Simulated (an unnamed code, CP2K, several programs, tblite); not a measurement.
Energy against volume for ZnS in the wurtzite structure, at fixed shape and fractional coordinates, computed by several methods (PBE and r2SCAN, where shown, with plane waves in the unnamed code); the cell shown is that of r2SCAN. With free coordinates or axes held, a curve is too stiff, and on another method's shape its minimum isn't the method's own volume. The symmetry is P6_3mc (No. 186, hexagonal); conventional cell a = 3.805 Å, c = 6.244 Å, 19.58 Å³ an atom. Around Zn lie 4 S at 2.33–2.34 Å; around S lie 4 Zn at 2.33–2.34 Å. (Simulation; spin polarisation is off.) Energies count from each curve's lowest point; fits are third-order Birch-Murnaghan.

```
CELL_PARAMETERS angstrom
3.80545 0.00000 0.00000
-1.90273 3.29562 0.00000
0.00000 0.00000 6.24399
ATOMIC_POSITIONS crystal
Zn 0.33333 0.66667 0.00034
Zn 0.66667 0.33333 0.50034
S 0.33333 0.66667 0.37466
S 0.66667 0.33333 0.87466
```

Q: PBE/SZV (CP2K), on the shape of the cell shown, gives

| V (Å³/atom) | E (meV/atom) |
| --- | --- |
| 17.228 | 110.47 |
| 18.402 | 25.55 |
| 19.577 | 0.00 |
| 20.752 | 18.48 |
| 21.926 | 69.31 |

What equilibrium volume and bulk modulus follow?

A: V₀ = 19.61 Å³ an atom and B₀ = 98 GPa.

r2SCAN, on the shape of its own relaxed cell:
```tsv
V (Å³/atom)	E (meV/atom)
18.402	19.64
18.990	4.74
19.577	0.00
20.164	3.91
20.752	15.20
```
V₀ = 19.59 Å³ an atom and B₀ = 78 GPa.

light PBE (260 eV, its own mesh), on the shape of the cell shown:
```tsv
V (Å³/atom)	E (meV/atom)
18.011	85.53
18.794	38.13
19.577	12.12
20.360	0.00
21.143	14.49
21.926	24.82
```
The points scatter about a smooth fit, as a low cutoff and a light mesh can make them, so no fit is quoted.

GFN2-xTB (tblite), on the shape of the cell shown, as a cluster of 72 atoms at the zone centre:
```csv
V (Å³/atom),E (meV/atom)
17.228,140.74
18.402,58.67
19.577,14.98
20.752,0.00
21.926,5.90
```
V₀ = 20.96 Å³ an atom and B₀ = 48 GPa.

GFN1-xTB (tblite), on the shape of the cell shown, as a cluster of 72 atoms at the zone centre:
```csv
V (Å³/atom),E (meV/atom)
17.228,322.86
18.402,174.13
19.577,79.75
20.752,25.10
21.926,0.00
```
This method gives a far smaller gap than DFT in a full basis, or none.
The lowest point is an end point, so the minimum isn't bracketed.

Wall times, where recorded: PBE single point in the unnamed code (6 runs, 4 atoms), 0.83 to 1.2 s each on 2 threads; r2SCAN single point in the unnamed code (5 runs, 4 atoms), 4.5 to 5.1 s each on 2 threads. They ran on Arm Neoverse V1. The times give a sense of scale, and aren't a controlled comparison. The hosts were shared with other jobs. The unnamed code was a development build.
